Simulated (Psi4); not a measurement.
# BGeNH6 (SMILES B[NH][GeH3]) at TPSSh/6-31G(d) (spherical functions)

Aim: the vertical ionisation energy of BGeNH6 at TPSSh/6-31G* (spherical functions), from 2 runs. 

Program for the calculation: Psi4 1.11.

## (1) Starting point

The species is BGeNH6 (9 atoms), meant as a singlet with charge 0. As SMILES, `B[NH][GeH3]`. The shape is that of a PBE0-D4/def2-TZVP optimisation.

Bond lengths: B1–N2 1.392 Å, N2–Ge3 1.854 Å, B1–H4 1.199 Å, B1–H5 1.199 Å, N2–H6 1.010 Å, Ge3–H7 1.538 Å, Ge3–H8 1.530 Å, Ge3–H9 1.538 Å. Some angles: B1–N2–Ge3 126.2°, B1–N2–H6 117.9°, Ge3–N2–H6 115.9°, N2–B1–H4 119.2°, N2–B1–H5 119.6°, N2–Ge3–H7 109.1°, N2–Ge3–H8 106.5°, N2–Ge3–H9 109.1°, H4–B1–H5 121.2°, H7–Ge3–H8 111.5°.

## (2) Energy and forces at TPSSh/6-31G(d) (spherical functions)

Contents of run.py:

```python
import psi4

psi4.set_memory(2200000000)
psi4.set_num_threads(1)
psi4.set_output_file('psi4.out', False)

geom = psi4.geometry("""
0 1
B     -0.874000     0.629500    -1.162900
N     -0.023300     0.687100    -0.062700
Ge     0.665200    -0.761400     0.866600
H     -1.217900    -0.440700    -1.581000
H     -1.249100     1.647000    -1.674800
H      0.253900     1.598400     0.272500
H      2.201600    -0.714800     0.804900
H      0.114900    -2.015200     0.184600
H      0.217300    -0.676000     2.335700
symmetry c1
no_reorient
no_com
""")

psi4.set_options({
    'puream': True,
    'e_convergence': 1e-09,
    'd_convergence': 1e-08,
    'scf_type': 'pk',
    'dft_radial_points': 99,
    'dft_spherical_points': 590,
})

e_tot, wfn = psi4.gradient('tpssh/6-31G*', molecule=geom, return_wfn=True)
psi4.oeprop(wfn, 'LOWDIN_CHARGES', 'QUADRUPOLE', 'WIBERG_LOWDIN_INDICES')
print('gradient / Eh bohr^-1')
print(e_tot.np.round(6))
print(f'energy = {wfn.energy():.10f} Eh')
```

Run with:

```bash
$ python run.py
```

psi4.out:

```text
[...]
  Running in c1 symmetry.
[...]
  Nuclear repulsion =  177.534512165479441
[...]
  Multiplicity = 1
[...]
  Nalpha       = 25
  Nbeta        = 25
[...]
    Number of basis functions: 72
[...]
   @RKS iter   1: -2158.34787092643091   -1.91757e+00   3.85204e-02 DIIS/ADIIS
[...]
   @RKS iter  11: -2159.92677892452093   -1.04592e-11   5.49166e-09 DIIS
[...]
    Orbital Energies [Eh]
    ---------------------
    Doubly Occupied:
       1A   -398.468394     2A    -49.617877     3A    -44.112843
       4A    -44.112454     5A    -44.112407     6A    -14.260399
       7A     -6.672397     8A     -6.183471     9A     -4.349386
      10A     -4.347683    11A     -4.347434    12A     -1.166590
      13A     -1.163915    14A     -1.163302    15A     -1.161352
      16A     -1.161128    17A     -0.831625    18A     -0.551805
      19A     -0.501378    20A     -0.413549    21A     -0.358098
      22A     -0.352215    23A     -0.339114    24A     -0.290926
      25A     -0.272971
[...]
  @RKS Final Energy: -2159.92677892452093
   => Energetics <=
    Nuclear Repulsion Energy =            177.5345121654794411
    One-Electron Energy =               -3357.8109900920239852
    Two-Electron Energy =                1103.5813204815133304
    DFT Exchange-Correlation Energy =     -83.2316214794902152
    Empirical Dispersion Energy =           0.0000000000000000
    VV10 Nonlocal Energy =                  0.0000000000000000
    Total Energy =                      -2159.9267789245213862
[...]
  -Total Gradient:
     Atom            X                  Y                   Z
    ------   -----------------  -----------------  -----------------
       1        0.006772592056     0.001400720181     0.008751544211
       2       -0.001724003189     0.000447192291    -0.002238968794
       3       -0.001489379898     0.002357230483    -0.001913840455
       4       -0.000236055738    -0.000667834124    -0.000304478502
       5       -0.000318643278     0.000144836304    -0.000413635113
       6       -0.002129526683    -0.005216074250    -0.002638534532
       7       -0.001364130131     0.000357186758    -0.000200127197
       8        0.000319024536     0.000835891232     0.000374927211
       9        0.000177834221     0.000332765545    -0.001406678911
[...]
 Multipole Moments:
 ------------------------------------------------------------------------------------
     Multipole            Electronic (a.u.)      Nuclear  (a.u.)        Total (a.u.)
 ------------------------------------------------------------------------------------
 L = 1.  Multiply by 2.5417464519 to convert [e a0] to [Debye]
 Dipole X            :        -31.8200901           32.2651839            0.4450938
 Dipole Y            :         32.2172905          -32.1421627            0.0751278
 Dipole Z            :        -40.6585057           41.2332571            0.5747515
 Magnitude           :                                                    0.7308159
 L = 2.  Multiply by 1.3450342976 to convert [e a0^2] to [Debye ang]
 Quadrupole XX       :       -117.5916143           92.8418069          -24.7498075
 Quadrupole XY       :         79.6251911          -79.0537204            0.5714707
[...]
```

The script printed:

```text
gradient / Eh bohr^-1
[[ 0.006773  0.001401  0.008752]
 [-0.001724  0.000447 -0.002239]
 [-0.001489  0.002357 -0.001914]
 [-0.000236 -0.000668 -0.000304]
 [-0.000319  0.000145 -0.000414]
 [-0.00213  -0.005216 -0.002639]
 [-0.001364  0.000357 -0.0002  ]
 [ 0.000319  0.000836  0.000375]
 [ 0.000178  0.000333 -0.001407]]
energy = -2159.9267789245 Eh
```

Run time: 30 s. Hardware: 1 thread of Intel Xeon 6975P-C (Granite Rapids), shared host; peak memory 1.3 GiB.

## (3) The doublet cation

Contents of job.dat:

```
memory 2200 mb

molecule {
  1 2
  B
  N 1 r2
  Ge 2 r3 1 a3
  H 1 r4 2 a4 3 d4
  H 1 r5 4 a5 2 d5
  H 2 r6 1 a6 5 d6
  H 3 r7 2 a7 6 d7
  H 3 r8 7 a8 2 d8
  H 3 r9 8 a9 7 d9

  r2 = 1.391923
  r3 = 1.853587
  a3 = 126.22471
  r4 = 1.199334
  a4 = 119.19094
  d4 = -0.01862
  r5 = 1.199186
  a5 = 121.24037
  d5 = 179.9922
  r6 = 1.009785
  a6 = 117.87217
  d6 = -0.01467
  r7 = 1.538344
  a7 = 109.09844
  d7 = -59.52297
  r8 = 1.529696
  a8 = 111.48374
  d8 = 117.29301
  r9 = 1.538234
  a9 = 111.50349
  d9 = -122.22673
  symmetry c1
}

set {
  reference uks
  puream true
  e_convergence 1e-09
  d_convergence 1e-08
  scf_type pk
  dft_radial_points 99
  dft_spherical_points 590
  maxiter 100
}

E, wfn = gradient("tpssh/6-31G*", return_wfn=True)
print_variables()
```

Run with:

```bash
$ psi4 -i job.dat -o job.out -n 1
```

job.out (excerpt; [...] marks lines left out):

```text
[...]
  Running in c1 symmetry.
[...]
  Nuclear repulsion =  177.534477274152778
[...]
  Multiplicity = 2
[...]
  Nalpha       = 25
  Nbeta        = 24
[...]
    Number of basis functions: 72
[...]
   @UKS iter   1: -2158.15271653581567   -1.72242e+00   3.77294e-02 DIIS/ADIIS
[...]
   @UKS iter  17: -2159.55252462241651   -4.54747e-12   5.33243e-09 DIIS
[...]
   @S^2 Observed:                7.578007987E-01
[...]
  @UKS Final Energy: -2159.55252462241651
   => Energetics <=
    Nuclear Repulsion Energy =            177.5344772741527777
    One-Electron Energy =               -3345.6142317629487479
    Two-Electron Energy =                1091.4837071195531735
    DFT Exchange-Correlation Energy =     -82.9564772531733752
    Empirical Dispersion Energy =           0.0000000000000000
    VV10 Nonlocal Energy =                  0.0000000000000000
    Total Energy =                      -2159.5525246224165130
[...]
 Multipole Moments:
 ------------------------------------------------------------------------------------
     Multipole            Electronic (a.u.)      Nuclear  (a.u.)        Total (a.u.)
 ------------------------------------------------------------------------------------
 L = 1.  Multiply by 2.5417464519 to convert [e a0] to [Debye]
 Dipole X            :         -0.0004063            0.0006512            0.0002449
 Dipole Y            :         -3.4465158            4.3892256            0.9427098
 Dipole Z            :          5.3089857           -5.3559039           -0.0469182
 Magnitude           :                                                    0.9438767
[...]
  -Total Gradient:
     Atom            X                  Y                   Z
    ------   -----------------  -----------------  -----------------
       1       -0.000024146535    -0.000278178199     0.097004333018
       2        0.000024762431    -0.002370176170    -0.068657727138
       3        0.000033104376     0.036395415565    -0.001630020391
       4       -0.000052777724    -0.004879571625    -0.006273596056
       5        0.000069146258     0.005031580151    -0.006334186386
       6       -0.000075165497    -0.015055511794    -0.007866160719
       7       -0.002991986206    -0.007326553430    -0.003693152863
       8        0.000011883311    -0.004231207319     0.001175145691
       9        0.003005183196    -0.007294302564    -0.003711963487
[...]
```

Run time: 62 s. Hardware: 1 thread of Intel Xeon 6975P-C (Granite Rapids), shared host; peak memory 1.3 GiB.

## (4) Results

At TPSSh/6-31G* (spherical functions):

| quantity | value |
| --- | --- |
| singlet BGeNH6: total energy | -2159.92678 Eh |
| singlet BGeNH6: dipole moment | 1.86 D |
| singlet BGeNH6: HOMO energy | -7.43 eV |
| singlet BGeNH6: LUMO energy | 0.22 eV |
| singlet BGeNH6: HOMO–LUMO gap | 7.65 eV |
| singlet BGeNH6: largest force on an atom | 0.574 eV/Å |
| doublet cation: total energy | -2159.55252 Eh |
| doublet cation: HOMO energy (highest over α and β) | -13.96 eV |
| doublet cation: LUMO energy (lowest over α and β) | -12.89 eV |
| doublet cation: ⟨S²⟩ | 0.758 |
| doublet cation: largest force on an atom | 4.988 eV/Å |
| vertical ionisation energy (to the doublet cation) | 10.184 eV |

The vertical ionisation energy comes to 10.18 eV (235 kcal/mol). The largest force (singlet BGeNH6) is 0.57 eV/Å: the shape isn't a stationary point for this species at this level. −ε(HOMO) before ionisation, 7.43 eV, is 2.76 eV below this ionisation energy.
